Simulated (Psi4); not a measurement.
**CdCl2 (SMILES [Cl][Cd][Cl]) at 3 levels**

Aim: a comparison of 3 runs (PWB6K/STO-3G, PBE/def2-SVP, wB97X/def2-TZVP) of CdCl2. 

The calculation is run with Psi4 1.11.

3 further runs of the same task are left out: 2 that didn't finish, 1 set aside as unsound or not needed.

## 1. The structure to begin with

CdCl2: 3 atoms, total charge 0, spin state singlet. As SMILES, `[Cl][Cd][Cl]`. Geometry: relaxed at PBE0-D4/def2-TZVP.

Bond lengths: Cl1–Cd2 2.264 Å, Cd2–Cl3 2.264 Å. Angles: Cl1–Cd2–Cl3 180.0°.

## 2. The charge distribution at PWB6K/STO-3G (DKH2) (run 1)

The input, run.py:

```python
import psi4

psi4.set_memory('1600 MB')
psi4.set_num_threads(1)
psi4.set_output_file('output.dat', False)

geom = psi4.geometry("""
0 1
Cl     1.527900     1.329000     0.973500
Cd    -0.003800    -0.021400    -0.004500
Cl    -1.535000    -1.372500    -0.982300
no_reorient
no_com
""")

psi4.set_options({
    'basis': 'STO-3G',
    'scf_type': 'pk',
    'relativistic': 'dkh',
    'dkh_order': 2,
})

result, w = psi4.energy('pwb6k', return_wfn=True)
psi4.oeprop(w, 'MBIS_CHARGES', 'MULTIPOLE(3)', title='PWB6K')
print(f'total energy {result:.8f} hartree = {result * 27.211386:.5f} eV')
```

Started as:

```
$ python run.py
```

output.dat:

```text
[...]
  Running in c1 symmetry.
[...]
  Nuclear repulsion =  415.212626321173616
[...]
  Multiplicity = 1
[...]
  Nalpha       = 41
  Nbeta        = 41
[...]
    Number of basis functions: 45
[...]
   @RKS iter   1: -6416.01658315231180   -2.35444e+00   1.15828e-02 ADIIS/DIIS
[...]
   @RKS iter   6: -6416.24086369384440   -1.39962e-08   5.83513e-08 DIIS
[...]
  @RKS Final Energy: -6416.24086369384440
   => Energetics <=
    Nuclear Repulsion Energy =            415.2126263211736159
    One-Electron Energy =               -9671.2864958630325418
    Two-Electron Energy =                2955.7109182956428413
    DFT Exchange-Correlation Energy =    -115.8779124476288018
    Empirical Dispersion Energy =           0.0000000000000000
    VV10 Nonlocal Energy =                  0.0000000000000000
    Total Energy =                      -6416.2408636938444033
[...]
 Multipole Moments:
 ------------------------------------------------------------------------------------
     Multipole            Electronic (a.u.)      Nuclear  (a.u.)        Total (a.u.)
 ------------------------------------------------------------------------------------
 L = 1.  Multiply by 2.5417464519 to convert [e a0] to [Debye]
 Dipole X            :          0.5723237           -0.5727760           -0.0004523
 Dipole Y            :          3.3392074           -3.3385791            0.0006283
 Dipole Z            :          0.6907024           -0.6908839           -0.0001814
 Magnitude           :                                                    0.0007951
 L = 2.  Multiply by 1.3450342976 to convert [e a0^2] to [Debye ang]
 Quadrupole XX       :       -321.9655363          284.7661767          -37.1993596
 Quadrupole XY       :       -257.6081587          251.1856131           -6.4225456
[...]
```

Standard output:

```text
total energy -6416.24086369 hartree = -174594.80681 eV
```

Wall time 11 s (1 thread of Intel Xeon Platinum 8375C at 2.90GHz (Ice Lake), shared host); peak memory 0.32 GiB.

Atomic charges (e):

| atom | MBIS |
| --- | --- |
| Cl1 | -0.604 |
| Cd2 | +1.208 |
| Cl3 | -0.604 |

## 3. A single-point energy at PBE/def2-SVP (core potential) (run 2)

The input, cdcl2.xyz:

```xyz
3
CdCl2
Cl     1.527900     1.329000     0.973500
Cd    -0.003800    -0.021400    -0.004500
Cl    -1.535000    -1.372500    -0.982300
```

The input, cdcl2_ase.py:

```python
import numpy as np
from ase.calculators.psi4 import Psi4
from ase.io import read

atoms = read('cdcl2.xyz')
calc = Psi4(atoms=atoms, method='pbe', basis='def2-SVP', memory='1600MB', num_threads=1, charge=0, multiplicity=1, label='psi4-calc')
calc.psi4.set_options({'scf_type': 'pk', 'damping_percentage': 10, 'maxiter': 80})
atoms.calc = calc

print(f'energy: {atoms.get_potential_energy():.6f} eV')
```

Started as:

```
$ python cdcl2_ase.py
```

psi4-calc.dat:

```text
[...]
    !!!  WARNING: ECP capability is in beta. Please check occupations closely.  !!!
[...]
  Running in c1 symmetry.
[...]
  Nuclear repulsion =  192.706338876009568
[...]
  Multiplicity = 1
[...]
  Nalpha       = 27
  Nbeta        = 27
[...]
    Number of basis functions: 67
[...]
   @RKS iter   1: -1087.46344155548240   -6.60267e-01   5.92672e-03 DIIS/ADIIS
[...]
   @RKS iter  16: -1087.55395280585799    3.37927e-07   3.01252e-10 DIIS/DAMP=10%
[...]
  @RKS Final Energy: -1087.55395280585799
   => Energetics <=
    Nuclear Repulsion Energy =            192.7063388760095677
    One-Electron Energy =               -1951.7914175924181563
    Two-Electron Energy =                 743.1214933719508053
    DFT Exchange-Correlation Energy =     -71.5903674614000920
    Empirical Dispersion Energy =           0.0000000000000000
    VV10 Nonlocal Energy =                  0.0000000000000000
    Total Energy =                      -1087.5539528058579890
[...]
 Multipole Moments:
 ------------------------------------------------------------------------------------
     Multipole            Electronic (a.u.)      Nuclear  (a.u.)        Total (a.u.)
 ------------------------------------------------------------------------------------
 L = 1.  Multiply by 2.5417464519 to convert [e a0] to [Debye]
 Dipole X            :         -0.0066424            0.0063575           -0.0002849
 Dipole Y            :          0.0092904           -0.0089006            0.0003899
 Dipole Z            :         -0.0026579            0.0025430           -0.0001149
 Magnitude           :                                                    0.0004964
[...]
```

On the terminal:

```text
energy: -29593.850432 eV
```

Run time: 4.5 s. Hardware: 1 thread of Intel Xeon Platinum 8375C at 2.90GHz (Ice Lake), shared host; peak memory 0.35 GiB.

## 4. A single-point energy at wB97X/def2-TZVP (core potential) (run 3)

cdcl2.xyz is that of step 3.

The input, cdcl2.py:

```python
import psi4

psi4.set_memory('1600 MB')
psi4.set_num_threads(1)
psi4.core.set_output_file('cdcl2.out', False)

with open('cdcl2.xyz') as f:
    atoms = ''.join(f.readlines()[2:])
mol = psi4.geometry('0 1\n' + atoms + 'symmetry c1\nno_reorient\nno_com')

psi4.set_options({
    'basis': 'def2-TZVP',
    'reference': 'rks',
    'puream': True,
    'e_convergence': 1e-09,
    'd_convergence': 1e-08,
    'scf_type': 'pk',
    'dft_radial_points': 99,
    'dft_spherical_points': 590,
})

energy_value = psi4.energy("wb97x")
print(f'total energy {energy_value:.8f} hartree = {energy_value * 27.211386:.5f} eV')
```

Started as:

```
$ python cdcl2.py
```

cdcl2.out:

```text
[...]
    !!!  WARNING: ECP capability is in beta. Please check occupations closely.  !!!
[...]
  Running in c1 symmetry.
[...]
  Nuclear repulsion =  192.706338876009568
[...]
  Multiplicity = 1
[...]
  Nalpha       = 27
  Nbeta        = 27
[...]
    Number of basis functions: 114
[...]
   @RKS iter   1: -1088.19095009417629   -9.06240e-01   4.57246e-03 DIIS/ADIIS
[...]
   @RKS iter  11: -1088.31219530937665   -4.54747e-13   3.55989e-09 DIIS
[...]
  @RKS Final Energy: -1088.31219530937665
   => Energetics <=
    Nuclear Repulsion Energy =            192.7063388760095677
    One-Electron Energy =               -1952.5465434147095038
    Two-Electron Energy =                 725.3170623887627926
    DFT Exchange-Correlation Energy =     -53.7890531594396322
    Empirical Dispersion Energy =           0.0000000000000000
    VV10 Nonlocal Energy =                  0.0000000000000000
    Total Energy =                      -1088.3121953093766479
[...]
 Multipole Moments:
 ------------------------------------------------------------------------------------
     Multipole            Electronic (a.u.)      Nuclear  (a.u.)        Total (a.u.)
 ------------------------------------------------------------------------------------
 L = 1.  Multiply by 2.5417464519 to convert [e a0] to [Debye]
 Dipole X            :          0.3713406           -0.3717091           -0.0003685
 Dipole Y            :          2.2067608           -2.2062553            0.0005056
 Dipole Z            :          0.4526299           -0.4527784           -0.0001485
 Magnitude           :                                                    0.0006430
[...]
```

On the terminal:

```text
total energy -1088.31219531 hartree = -29614.48324 eV
```

Wall time 15 s (1 thread of Intel Xeon Platinum 8375C at 2.90GHz (Ice Lake), shared host); peak memory 0.81 GiB.

## 5. Overview of the runs

```csv
run,level,task,core potential,energy (Eh),dipole moment (D),HOMO energy (eV),LUMO energy (eV),wall time
1,PWB6K/STO-3G (DKH2),properties,none,-6416.240864,0.00,-7.35,2.49,11 s
2,PBE/def2-SVP (core potential),energy,def2,-1087.553953,0.00,-7.25,-2.89,4.5 s
3,wB97X/def2-TZVP (core potential),energy,def2,-1088.312195,0.00,-11.34,-0.22,15 s
```

## 6. What came out

| quantity | value |
| --- | --- |
| run 3: total energy | -1088.31220 Eh |
| run 3: dipole moment | 0.00 D |
| run 3: HOMO energy | -11.34 eV |
| run 3: LUMO energy | -0.22 eV |
| run 3: HOMO–LUMO gap | 11.13 eV |

What this shows: The HOMO–LUMO gap runs from 4.36 eV (PBE/def2-SVP) to 11.13 eV (wB97X/def2-TZVP). The two ends differ in method and basis. Totals of different functionals can't be ranked against each other. Some runs of one species differ in core potentials or relativity; totals across that change don't compare. In run 1 the basis is minimal, so the values are rough. All runs together took 30 s, the longest 15 s.
